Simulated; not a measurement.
# Zr3SiO8: the cell at several levels of theory, part 3 of 3

The system is Zr3SiO8 built on the tetragonal host prototype, a generated structure that needn't be the ground state.

Plane waves. The steps go on from the part before.

### Step 4. PBEsol: cell and atoms

Start: the result of step 2.

input.yaml reads:

```yaml
crystal:
  lattice:
    - [3.4674296994, 0.0, 0.0]
    - [0.0, 7.1435212925, 0.0]
    - [0.0, 0.0, 5.465238818]
  atoms:
    - { symbol: Zr, position: [0.5, 0.2428274686, 0.4903534289] }
    - { symbol: Zr, position: [0.0, 0.0, -0.0244677464] }
    - { symbol: O, position: [0.5, 0.0, 0.2699034684] }
    - { symbol: O, position: [0.0, 0.2843420533, 0.1577845722] }
    - { symbol: O, position: [0.0, 0.2346673685, 0.676784978] }
    - { symbol: O, position: [0.5, 0.0, 0.7879409508] }
    - { symbol: Zr, position: [0.5, 0.7571725314, 0.4903534289] }
    - { symbol: Si, position: [0.0, 0.5, 0.0248859256] }
    - { symbol: O, position: [0.5, 0.5, 0.3909643379] }
    - { symbol: O, position: [0.0, 0.7156579467, 0.1577845722] }
    - { symbol: O, position: [0.0, 0.7653326315, 0.676784978] }
    - { symbol: O, position: [0.5, 0.5, 0.9009271054] }
kpoints:
  mp_grid: { grid: [6, 4, 4] }
hamiltonian:
  xc: pbesol
scf:
  occupations: { method: fermi_dirac, width: 0.02 }
relax:
  f_tol: 0.005
  cell: {}
```

Standard output:

```text
Engine: dft, x86_64-unknown-linux-gnu
Pseudopotentials: kind: paw
Pseudopotential: Zr, paw, valence charge 12, recommended cutoff 420 eV (normal), Zr.paw
Pseudopotential: O, paw, valence charge 6, recommended cutoff 420 eV (normal), O.paw
Pseudopotential: Si, paw, valence charge 4, recommended cutoff 420 eV (normal), Si.paw
Functional definition: PBEsol
  exchange = pbesol_x
  correlation = pbesol_c
Crystal: 12 atoms, lattice volume = 135.372 Å³
Basis set: ecut = 420 eV, 2631 PW (Γ), exchange–correlation on 48×96×80 points (8 copies of the dense FFT grid, shifted against one another)
Bands: 56, of which v1, the nominal top of the filled ones, is band 44 counted from 1 (43 counted from 0)
Symmetry: 4 space group operations
Space group: Pmm2 (ITA 25), of the structure as read, at distance tolerance 5.1e-5 Å
k-points: 36 of 96 (time reversal used)
Non-local potential: Zr, projectors of the file, l = 0: 3, l = 1: 2, l = 2: 2, l = 3: 2
Non-local potential: O, projectors of the file, l = 0: 2, l = 1: 2, l = 2: 1
Non-local potential: Si, projectors of the file, l = 0: 2, l = 1: 2, l = 2: 2
PAW form: soft (Blöchl's): semilocal exchange-correlation on the pseudo side does not see the compensation charge
PAW frozen core: Zr, regenerated for the run's functional, and the local potential with it (the file was generated under x = pbe(κ = 0.804, μ = 0.2195149727645171), c = pbe(β = 0.06672455060314922))
PAW frozen core: O, regenerated for the run's functional, and the local potential with it (the file was generated under x = pbe(κ = 0.804, μ = 0.2195149727645171), c = pbe(β = 0.06672455060314922))
PAW frozen core: Si, regenerated for the run's functional, and the local potential with it (the file was generated under x = pbe(κ = 0.804, μ = 0.2195149727645171), c = pbe(β = 0.06672455060314922))
PAW one-centre angular grid: Zr, 590 points (default); XC on 64 Gauss nodes
PAW one-centre angular grid: O, 110 points (default); XC on 64 Gauss nodes
PAW one-centre angular grid: Si, 110 points (default); XC on 64 Gauss nodes
Initial density: superposition of atomic densities (neutral atoms: chi_scale 0, normalization atom), corrected by the library's trained network
Initial wavefunctions: pseudopotential atomic-orbital guess
Functional: x = pbesol(κ = 0.804, μ = 0.12345679012345678), c = pbesol(β = 0.046)
SCF iter   1: F=—  HF=-17511.006493 eV  |F-HF|=—  |Δ(HF+E_count)|=         —  Δρ=1.78e-2  dr2=3.69e-1  ethr=1.77e-3  ⟨swp⟩=6.4  Hψ=7854  notcnv=0  defer=12
preconditioner: auto → Resta (q_TF=auto, 2.539 Å⁻¹)  ε∞=4.3  [insulator: Δε(μ)=2.590 eV  Ē_g=15.954 eV  σ=0.020 eV  W_gap=1.00  n_scr=42 (ndim 8)  ℏωp=28.9 eV  f_vac=0.010  D(μ)=0.00/eV (n_scr^D=0)  ε∞_Penn≈4.3]
SCF iter   2: F=—  HF=-17510.919881 eV  |F-HF|=—  |Δ(HF+E_count)|=   8.66e-2  Δρ=4.56e-3  dr2=1.86e-2  ethr=4.19e-4  ⟨swp⟩=2.0  Hψ=3435  notcnv=0  defer=199
SCF iter   3: F=—  HF=-17510.916670 eV  |F-HF|=—  |Δ(HF+E_count)|=   3.21e-3  Δρ=1.83e-3  dr2=3.29e-3  ethr=2.11e-5  ⟨swp⟩=2.0  Hψ=2987  notcnv=0  defer=199
SCF iter   4: F=—  HF=-17510.916653 eV  |F-HF|=—  |Δ(HF+E_count)|=   1.71e-5  Δρ=8.15e-4  dr2=7.96e-4  ethr=3.74e-6  ⟨swp⟩=2.0  Hψ=2932  notcnv=0  defer=199
SCF iter   5: F=—  HF=-17510.916584 eV  |F-HF|=—  |Δ(HF+E_count)|=   6.88e-5  Δρ=1.82e-4  dr2=4.34e-5  ethr=9.04e-7  ⟨swp⟩=2.0  Hψ=2818  notcnv=0  defer=199
SCF iter   6: F=—  HF=-17510.916389 eV  |F-HF|=—  |Δ(HF+E_count)|=   1.94e-4  Δρ=6.41e-5  dr2=5.35e-6  ethr=4.93e-8  ⟨swp⟩=2.0  Hψ=2783  notcnv=0  defer=199
SCF iter   7: F=—  HF=-17510.916391 eV  |F-HF|=—  |Δ(HF+E_count)|=   1.32e-6  Δρ=3.95e-5  dr2=1.86e-6  ethr=6.07e-9  ⟨swp⟩=2.0  Hψ=2912  notcnv=0  defer=199
SCF iter   8: F=-17510.916391 eV  HF=-17510.916391 eV  |F-HF|=5.77e-8  |Δ(HF+E_count)|=   1.60e-8  Δρ=7.54e-6  dr2=7.15e-8  ethr=1.14e-10  ⟨swp⟩=3.0  Hψ=8157  notcnv=0
SCF 1 converged in 8 iterations: F = -17510.916391 eV  dr2 = 7.15e-8
relax step   1: F+E_penalty+E_count = -17510.91639060 eV  Δ(F+E_penalty+E_count) = +0.000e0 eV  max|allowed force component| = 7.999e-2 eV/Å  Δτ_max = 0.0000 Å  P = -6.248 GPa  Ω = 135.372 Å³  (8 SCF iters, dr2 threshold 1.00e-7 eV, accepted)
[... from here on, the SCF cycles and remarks between the steps are left out ...]
relax step   2: F+E_penalty+E_count = -17511.03183728 eV  Δ(F+E_penalty+E_count) = -1.154e-1 eV  max|allowed force component| = 2.889e-1 eV/Å  Δτ_max = 0.0340 Å  P = +1.610 GPa  Ω = 129.695 Å³  energy of the carried Pulay correction = +2.860e-2 eV  (7 SCF iters, dr2 threshold 1.20e-6 eV, accepted)
relax step   3: F+E_penalty+E_count = -17511.04032924 eV  Δ(F+E_penalty+E_count) = -8.492e-3 eV  max|allowed force component| = 1.058e-1 eV/Å  Δτ_max = 0.0182 Å  P = +0.392 GPa  Ω = 130.387 Å³  energy of the carried Pulay correction = +2.505e-2 eV  (6 SCF iters, dr2 threshold 1.20e-6 eV, accepted)
relax step   4: F+E_penalty+E_count = -17511.04267153 eV  Δ(F+E_penalty+E_count) = -2.342e-3 eV  max|allowed force component| = 8.037e-2 eV/Å  Δτ_max = 0.0075 Å  P = +0.027 GPa  Ω = 130.385 Å³  energy of the carried Pulay correction = +2.506e-2 eV  (4 SCF iters, dr2 threshold 1.20e-6 eV, accepted)
relax step   5: F+E_penalty+E_count = -17511.04532339 eV  Δ(F+E_penalty+E_count) = -2.652e-3 eV  max|allowed force component| = 4.685e-2 eV/Å  Δτ_max = 0.0098 Å  P = -0.091 GPa  Ω = 130.168 Å³  energy of the carried Pulay correction = +2.618e-2 eV  (6 SCF iters, dr2 threshold 4.04e-7 eV, accepted)
relax step   6: F+E_penalty+E_count = -17511.04672688 eV  Δ(F+E_penalty+E_count) = -1.403e-3 eV  max|allowed force component| = 4.292e-2 eV/Å  Δτ_max = 0.0071 Å  P = -0.030 GPa  Ω = 129.985 Å³  energy of the carried Pulay correction = +2.711e-2 eV  (5 SCF iters, dr2 threshold 3.14e-7 eV, accepted)
relax step   7: F+E_penalty+E_count = -17511.04721008 eV  Δ(F+E_penalty+E_count) = -4.832e-4 eV  max|allowed force component| = 4.568e-2 eV/Å  Δτ_max = 0.0093 Å  P = +0.011 GPa  Ω = 129.950 Å³  energy of the carried Pulay correction = +2.729e-2 eV  (6 SCF iters, dr2 threshold 1.15e-7 eV, accepted)
relax step   8: F+E_penalty+E_count = -17511.04764161 eV  Δ(F+E_penalty+E_count) = -4.315e-4 eV  max|allowed force component| = 2.106e-2 eV/Å  Δτ_max = 0.0077 Å  P = -0.039 GPa  Ω = 129.924 Å³  energy of the carried Pulay correction = +2.743e-2 eV  (6 SCF iters, dr2 threshold 1.65e-7 eV, accepted)
relax step   9: F+E_penalty+E_count = -17511.04788415 eV  Δ(F+E_penalty+E_count) = -2.425e-4 eV  max|allowed force component| = 2.281e-2 eV/Å  Δτ_max = 0.0075 Å  P = -0.061 GPa  Ω = 129.908 Å³  energy of the carried Pulay correction = +2.751e-2 eV  (6 SCF iters, dr2 threshold 2.77e-8 eV, accepted)
relax step  10: F+E_penalty+E_count = -17511.04861643 eV  Δ(F+E_penalty+E_count) = -7.323e-4 eV  max|allowed force component| = 1.731e-2 eV/Å  Δτ_max = 0.0128 Å  P = +0.062 GPa  Ω = 129.780 Å³  energy of the carried Pulay correction = +2.817e-2 eV  (7 SCF iters, dr2 threshold 3.25e-8 eV, accepted)
relax step  11: F+E_penalty+E_count = -17511.04849939 eV  Δ(F+E_penalty+E_count) = +1.170e-4 eV  max|allowed force component| = 1.733e-3 eV/Å  Δτ_max = 0.0025 Å  P = +0.003 GPa  Ω = 129.814 Å³  energy of the carried Pulay correction = +2.799e-2 eV  (5 SCF iters, dr2 threshold 2.51e-8 eV, accepted)
relax step  12: F+E_penalty+E_count = -17511.02647024 eV  Δ(F+E_penalty+E_count) = +2.203e-2 eV  max|allowed force component| = 2.131e-3 eV/Å  Δτ_max = 0.0000 Å  P = -0.303 GPa  Ω = 129.814 Å³  stress off target by 3.50e-1 GPa  SCF on the basis re-selected at this cell (its energy is not comparable with the rows above)  (7 SCF iters)
relax step  13: F+E_penalty+E_count = -17511.02879314 eV  Δ(F+E_penalty+E_count) = -2.323e-3 eV  max|allowed force component| = 2.530e-2 eV/Å  Δτ_max = 0.0136 Å  P = +0.047 GPa  Ω = 129.395 Å³  energy of the carried Pulay correction = +2.109e-3 eV  (6 SCF iters, dr2 threshold 3.06e-7 eV, accepted)
relax step  14: F+E_penalty+E_count = -17511.02879528 eV  Δ(F+E_penalty+E_count) = -2.145e-6 eV  max|allowed force component| = 1.440e-2 eV/Å  Δτ_max = 0.0047 Å  P = +0.012 GPa  Ω = 129.434 Å³  energy of the carried Pulay correction = +1.899e-3 eV  (5 SCF iters, dr2 threshold 1.65e-7 eV, accepted)
relax step  15: F+E_penalty+E_count = -17511.02872608 eV  Δ(F+E_penalty+E_count) = +6.920e-5 eV  max|allowed force component| = 8.070e-3 eV/Å  Δτ_max = 0.0017 Å  P = +0.005 GPa  Ω = 129.450 Å³  energy of the carried Pulay correction = +1.806e-3 eV  (6 SCF iters, dr2 threshold 1.30e-8 eV, accepted)
relax step  16: F+E_penalty+E_count = -17511.02869875 eV  Δ(F+E_penalty+E_count) = +2.733e-5 eV  max|allowed force component| = 4.055e-3 eV/Å  Δτ_max = 0.0008 Å  P = -0.007 GPa  Ω = 129.456 Å³  energy of the carried Pulay correction = +1.777e-3 eV  (5 SCF iters, dr2 threshold 4.07e-9 eV, accepted)
relax step  17: F+E_penalty+E_count = -17511.02691171 eV  Δ(F+E_penalty+E_count) = +1.787e-3 eV  max|allowed force component| = 3.898e-3 eV/Å  Δτ_max = 0.0000 Å  P = -0.019 GPa  Ω = 129.456 Å³  stress off target by 4.85e-2 GPa  SCF on the basis re-selected at this cell (its energy is not comparable with the rows above)  (5 SCF iters)
basis re-selected at this cell: Δ(F+E_penalty+E_count) = +1.787e-3 eV, ΔP = -0.013 GPa vs the last step (what re-selecting the basis moved, of the pressure what is left beyond the Pulay correction that the steps carried, after the strain that the cell walked since its last selection, with what the two solves' SCF thresholds leave and, on support functions, any second-order correction that the steps lacked; it is no measure of the basis error at this ecutwfc). This SCF's stress stands 4.85e-2 GPa from its target on what of the cell is left free (relax.cell.stress_tol is 5.00e-2 GPa) and its largest allowed force component is 3.90e-3 eV/Å (relax.f_tol is 5.00e-3 eV/Å): within both
SCF converged after 5 iterations
Free energy (F): -17511.026912 eV
Harris-Foulkes:  -17511.026912 eV  (|F-HF|=1.46e-11)
Internal energy: -17511.026912 eV  (E = F + TS)
E sigma→0 (E₀):  -17511.026912 eV
Fermi energy:    11.893640 eV
--- Per-component energies (eV) ---
  E_band       = -237.135570
  E_kinetic    = 2459.765380
  E_local      = -4424.781240  (includes V_loc(G=0)·N_el)
  E_nonlocal   = 640.594923
  E_hartree    = 1496.677641
  E_xc         = -1127.206748
  E_vxc        = -1377.059572  (∫ρ·V_xc dr)
  E_paw        = -10415.348819  (= ΣΔE_a)
  E_vpaw       = -529.029921  (= ΣTr[D̂ρ^β])
  E_aug_tail   = 0.019796  (compensation charges beyond the density's cutoff)
  E_ewald      = -6141.558868
  E_core_change = 0.811025  (= ΣΔE_core)
  E_smearing   = -0.000000  (= −TS)
  E_closure    = 0.000000  (closes the sum)
  Σ components = -17511.026912   (vs F -17511.026912, Δ=0.00e0)
--- Forces (eV/Å), atoms counted from 1 ---
  atom   1  Zr     0.00000000     0.00106200    -0.00306911
  atom   2  Zr     0.00000000     0.00000000     0.00389825
  atom   3  O      0.00000000    -0.00000000     0.00053311
  atom   4  O      0.00000000    -0.00181558    -0.00092610
  atom   5  O     -0.00000000     0.00094360     0.00005228
  atom   6  O      0.00000000    -0.00000000    -0.00057073
  atom   7  Zr    -0.00000000    -0.00106200    -0.00306911
  atom   8  Si     0.00000000     0.00000000     0.00278469
  atom   9  O      0.00000000    -0.00000000     0.00114171
  atom  10  O      0.00000000     0.00181558    -0.00092610
  atom  11  O     -0.00000000    -0.00094360     0.00005228
  atom  12  O      0.00000000     0.00000000     0.00009920
  max |Σ_I F_I| component: 3.46e-7 eV/Å
--- Stress (GPa, compression-positive) ---
        0.019866       0.000000       0.000000
        0.000000      -0.048453       0.000000
        0.000000       0.000000      -0.029035
  P = ⅓ Tr σ = -0.0192 GPa (-0.192 kbar)
--- Band table (eV; the first three rows and the last of 36) ---
  k-point 0: bands = ["-37.5239", "-36.7468", "-36.7205", "-15.9584", "-15.6500", "-15.6241", "-15.5518", "-15.0633", "-15.0433", "-14.8829", "-14.8225", "-14.7988", "-8.1927", "-6.9742", "-6.8353", "-6.0807", "-5.9900", "-5.9274", "-5.8699", "-4.9855", "4.4574", "4.7650", "5.1451", "5.3627", "5.5001", "5.5546", "6.1092", "6.3653", "6.4896", "7.1395", "7.6169", "7.7162", "7.8357", "8.4400", "8.6037", "8.6489", "8.6648", "8.6890", "9.0282", "9.2453", "9.4947", "9.9523", "10.1127", "10.5171", "13.2369", "14.4605", "14.8397", "15.1044", "15.4279", "15.5878", "16.0902", "16.2476", "17.0702", "17.0969", "17.6552", "17.9206"]
[... 3 lines left out ...]
--- Relaxed structure (15 steps of the walk, 15 accepted, 2 SCFs on fresh bases) ---
  F+E_penalty+E_count = -17511.02691171 eV   max|allowed force component| = 3.898e-3 eV/Å   (the final SCF, on the basis selected at the relaxed cell)
  cell:  # Å, volume = 129.4560 Å³
    - [3.4569221579630045, 3.535338634970222e-18, 4.9812011021092115e-18]
    - [7.283425766203052e-18, 7.012314758233389, -8.145293871616199e-33]
    - [7.85119122334978e-18, -6.231657249753254e-33, 5.340365941958691]
  atoms:
    - { symbol: Zr, position: [0.5, 0.24519058457017498, 0.495297795149593] }
    - { symbol: Zr, position: [-4.372281740246685e-19, 7.335752615238099e-20, -0.019470549920058103] }
    - { symbol: O, position: [0.5, 7.335752615238089e-20, 0.2726108909704069] }
    - { symbol: O, position: [-1.4987715162952063e-19, 0.2832790709628687, 0.16088696406719552] }
    - { symbol: O, position: [-1.6700201758922327e-18, 0.24220929039077094, 0.6860141617939874] }
    - { symbol: O, position: [0.5, 7.335752615238096e-20, 0.7863952387667071] }
    - { symbol: Zr, position: [0.5, 0.7548094154298249, 0.495297795149593] }
    - { symbol: Si, position: [8.68564937505815e-19, 0.49999999999999994, 0.014958867129929578] }
    - { symbol: O, position: [0.5, 0.49999999999999994, 0.3741742540900996] }
    - { symbol: O, position: [-3.930084990137941e-19, 0.7167209290371312, 0.16088696406719552] }
    - { symbol: O, position: [5.501096255421912e-20, 0.7577907096092289, 0.6860141617939874] }
    - { symbol: O, position: [0.5, 0.49999999999999994, 0.8869334568413634] }
```

It took 1.7 min on 1 × NVIDIA H100 80GB HBM3 with 2 threads of AMD EPYC 7R13 (Zen 3), shared host; peak host memory 1.3 GiB.

Ionic steps:

```
step  energy change (meV/atom)  largest force (eV/Å)  pressure (GPa)  volume (Å³/atom)
   1                       0.0                0.0800           -6.25            11.281
   2                      -9.6                0.2888            1.61            10.808
   3                     -10.3                0.1058            0.39            10.866
   4                     -10.5                0.0804            0.03            10.865
   5                     -10.7                0.0469           -0.09            10.847
   6                     -10.9                0.0429           -0.03            10.832
   7                     -10.9                0.0457            0.01            10.829
   8                     -10.9                0.0211           -0.04            10.827
   9                     -11.0                0.0228           -0.06            10.826
  10                     -11.0                0.0173            0.06            10.815
  11                     -11.0                0.0017            0.00            10.818
  12                      -9.2                0.0021           -0.30            10.818
  13                      -9.4                0.0253            0.05            10.783
  14                      -9.4                0.0144            0.01            10.786
  15                      -9.4                0.0081            0.01            10.788
  16                      -9.4                0.0041           -0.01            10.788
  17                      -9.2                0.0039           -0.02            10.788
```

Steps 12, 17 solve the same cell on a plane-wave basis chosen anew, so the energy can jump there without a move.

The table lists every geometry solved, with passes on a fresh basis, whose energies don't compare exactly with the rows above.

|  | before | after | change |
| --- | --- | --- | --- |
| a (Å) | 3.467 | 3.457 | -0.30 % |
| b (Å) | 7.144 | 7.012 | -1.84 % |
| c (Å) | 5.465 | 5.340 | -2.28 % |
| volume (Å³/atom) | 11.281 | 10.788 | -4.37 % |
| shortest distance (Å) | 1.703 | 1.708 | +0.28 % |
| space group | Pmm2 | Pmm2 | same |

### Step 5. The cells side by side

The summary covers parts 1 to 3.

```
 level  a (Å)  b (Å)  c (Å)  volume (Å³/atom)  space group  SCF geometries
   PBE  3.467  7.144  5.465            11.281         Pmm2              27
r2SCAN  3.424  7.152  5.410            11.040         Pmm2              13
PBEsol  3.457  7.012  5.340            10.788         Pmm2              17
```

In words: From the start to the first minimum the volume moved by +18.2 %. PBEsol gives the smallest cell and PBE the largest; they differ by 4.6 % in volume, a mean of 1.5 % in length. The meshes differ: PBE 8×4×6, r2SCAN 6×4×4, PBEsol 6×4×4.
